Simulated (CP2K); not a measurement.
**doublet CH4F2OSi+ at UBLYP-D3(BJ)/DZVP-MOLOPT-SR-GTH (core potential)**

We compute a single-point energy of doublet CH4F2OSi+. 

The results are computed with CP2K 2026.2.

1 further run of the same task is left out (set aside as unsound or not needed). Runs told in other sessions of the task aren't counted.

## (1) The molecule

CH4F2OSi+: 9 atoms, total charge +1, spin state doublet. SMILES of the parent species: `C[Si](O)(F)F`. The shape is that of a PBE0-D4/def2-TZVP optimisation. This is one conformer, not always the lowest. That shape belongs to the parent species and isn't relaxed for this state.

Bond lengths: C1–Si2 1.831 Å, Si2–O3 1.621 Å, Si2–F4 1.590 Å, Si2–F5 1.590 Å, C1–H6 1.092 Å, C1–H7 1.092 Å, C1–H8 1.092 Å, O3–H9 0.958 Å. Some angles: C1–Si2–O3 109.9°, C1–Si2–F4 111.2°, C1–Si2–F5 111.2°, O3–Si2–F4 110.0°, O3–Si2–F5 110.0°, F4–Si2–F5 104.6°, Si2–C1–H6 110.5°, Si2–C1–H7 110.5°, Si2–C1–H8 110.6°, Si2–O3–H9 119.7°.

## (2) A single-point energy at UBLYP-D3(BJ)/DZVP-MOLOPT-SR-GTH (core potential)

molecule.xyz reads:

```xyz
9

C     -1.189400     0.338900    -0.162200
Si     0.580100    -0.130700    -0.192500
O      1.083400    -0.479900     1.308000
F      0.827400    -1.374000    -1.151900
F      1.471900     1.032700    -0.807900
H     -1.795500    -0.480100     0.229600
H     -1.342100     1.213300     0.473300
H     -1.540100     0.577500    -1.168100
H      1.992700    -0.743900     1.454700
```

run.inp reads:

```
&GLOBAL
  PROJECT_NAME run
  RUN_TYPE ENERGY
  PRINT_LEVEL MEDIUM
&END GLOBAL

&FORCE_EVAL
  METHOD QUICKSTEP
  &DFT
    BASIS_SET_FILE_NAME BASIS_MOLOPT
    POTENTIAL_FILE_NAME GTH_POTENTIALS
    CHARGE 1
    MULTIPLICITY 2
    LSD T
    &QS
      METHOD GPW
      EPS_DEFAULT 1.0E-10
    &END QS
    &MGRID
      CUTOFF 400
      REL_CUTOFF 50
      NGRIDS 4
    &END MGRID
    &POISSON
      PERIODIC NONE
      POISSON_SOLVER MULTIPOLE
    &END POISSON
    &SCF
      SCF_GUESS ATOMIC
      EPS_SCF 1.0E-05
      MAX_SCF 40
      &OT ON
        MINIMIZER DIIS
        PRECONDITIONER FULL_ALL
      &END OT
      &OUTER_SCF
        EPS_SCF 1.0E-05
        MAX_SCF 2
      &END OUTER_SCF
    &END SCF
    &XC
      &XC_FUNCTIONAL BLYP
      &END XC_FUNCTIONAL
      &VDW_POTENTIAL
        POTENTIAL_TYPE PAIR_POTENTIAL
        &PAIR_POTENTIAL
          TYPE DFTD3(BJ)
          PARAMETER_FILE_NAME dftd3.dat
          REFERENCE_FUNCTIONAL BLYP
          R_CUTOFF 15
        &END PAIR_POTENTIAL
      &END VDW_POTENTIAL
    &END XC
    &PRINT
      &MOMENTS
        PERIODIC F
        REFERENCE COM
        MAX_MOMENT 1
      &END MOMENTS
      &MO_CUBES
        NLUMO 2
        NHOMO -1
        WRITE_CUBE F
      &END MO_CUBES
      &HIRSHFELD OFF
      &END HIRSHFELD
    &END PRINT
  &END DFT
  &SUBSYS
    &CELL
      ABC [angstrom] 10.8 9.6 9.6
      PERIODIC NONE
    &END CELL
    &TOPOLOGY
      COORD_FILE_NAME molecule.xyz
      COORD_FILE_FORMAT XYZ
      &CENTER_COORDINATES
      &END CENTER_COORDINATES
    &END TOPOLOGY
    &KIND C
      BASIS_SET DZVP-MOLOPT-SR-GTH-q4
      POTENTIAL GTH-BLYP-q4
    &END KIND
    &KIND Si
      BASIS_SET DZVP-MOLOPT-SR-GTH-q4
      POTENTIAL GTH-BLYP-q4
    &END KIND
    &KIND O
      BASIS_SET DZVP-MOLOPT-SR-GTH-q6
      POTENTIAL GTH-BLYP-q6
    &END KIND
    &KIND F
      BASIS_SET DZVP-MOLOPT-SR-GTH-q7
      POTENTIAL GTH-BLYP-q7
    &END KIND
    &KIND H
      BASIS_SET DZVP-MOLOPT-SR-GTH-q1
      POTENTIAL GTH-BLYP-q1
    &END KIND
  &END SUBSYS
&END FORCE_EVAL
```

Run with:

```sh
$ OMP_NUM_THREADS=1 cp2k.psmp run.inp > run.out
```

The program printed:

```text
CP2K| version string:                                       CP2K version 2026.2
[...]
 GLOBAL| Method name                                                        CP2K
[...]
 GLOBAL| Run type                                                         ENERGY
[...]
 DFT| Spin unrestricted (spin-polarized) Kohn-Sham calculation               UKS
 DFT| Multiplicity                                                             2
[...]
 DFT| Charge                                                                   1
[...]
 FUNCTIONAL| BECKE88:
 FUNCTIONAL| LYP:
[...]
 QS| Method:                                                                 GPW
[...]
 QS| Density cutoff [a.u.]:                                                200.0
[...]
 QS| Relative density cutoff [a.u.]:                                        25.0
[...]
                             - Atoms:                                          9
[...]
                             - Spherical basis functions:                     85
[...]
 Number of electrons:                                                         16
[...]
     1 OT DIIS     0.15E+00    1.6     0.10105829       -73.3355069683 -7.33E+01
[...]
    40 OT DIIS     0.15E+00    1.7     0.00000980       -76.2167569940 -2.93E-07
  *** SCF run converged in    40 steps ***
[...]
  Overlap energy of the core charge distribution:               0.00000093184875
  Self energy of the core charge distribution:               -200.25071534581463
  Core Hamiltonian energy:                                     56.70179008198618
  Hartree energy:                                              84.28996456693413
  Exchange-correlation energy:                                -16.94566717404470
  Dispersion energy:                                           -0.01213005489979
  Total energy:                                               -76.21675699399007
[...]
                     Mulliken Population Analysis
 #  Atom  Element  Kind  Atomic population (alpha,beta) Net charge  Spin moment
       1     C        1         2.232739     1.961528    -0.194266     0.271211
       2     Si       2         1.487939     1.439775     1.072286     0.048164
       3     O        3         3.256443     2.869672    -0.126115     0.386770
       4     F        4         3.652221     3.530335    -0.182556     0.121886
       5     F        4         3.655769     3.512869    -0.168638     0.142900
       6     H        5         0.450494     0.422527     0.126979     0.027967
       7     H        5         0.441059     0.435635     0.123306     0.005424
       8     H        5         0.437998     0.437875     0.124128     0.000123
       9     H        5         0.385338     0.389784     0.224878    -0.004446
 # Total charge and spin       16.000000    15.000000     1.000000     1.000000
[...]
  Dipole moment [Debye]
    X= -0.2176496E+01 Y=  0.2331927E+00 Z=  0.2472536E+01  Total=      3.3022643
[...]
 HOMO - LUMO gap [eV] :    0.066804
 ENERGY| Total FORCE_EVAL ( QS ) energy [hartree]            -76.216756993990074
[...]
```

It took 72 s on 1 thread of Arm Neoverse V2, shared host; peak memory 1.1 GiB.

## (3) What came out

Level: UBLYP-D3(BJ)/DZVP-MOLOPT-SR-GTH (core potential).

| quantity | value |
| --- | --- |
| total energy | -76.21676 Eh |
| HOMO energy (highest over α and β) | -15.15 eV |
| LUMO energy (lowest over α and β) | -15.09 eV |
| dispersion energy | -31.85 kJ/mol |
| ⟨S²⟩ | 0.753 |
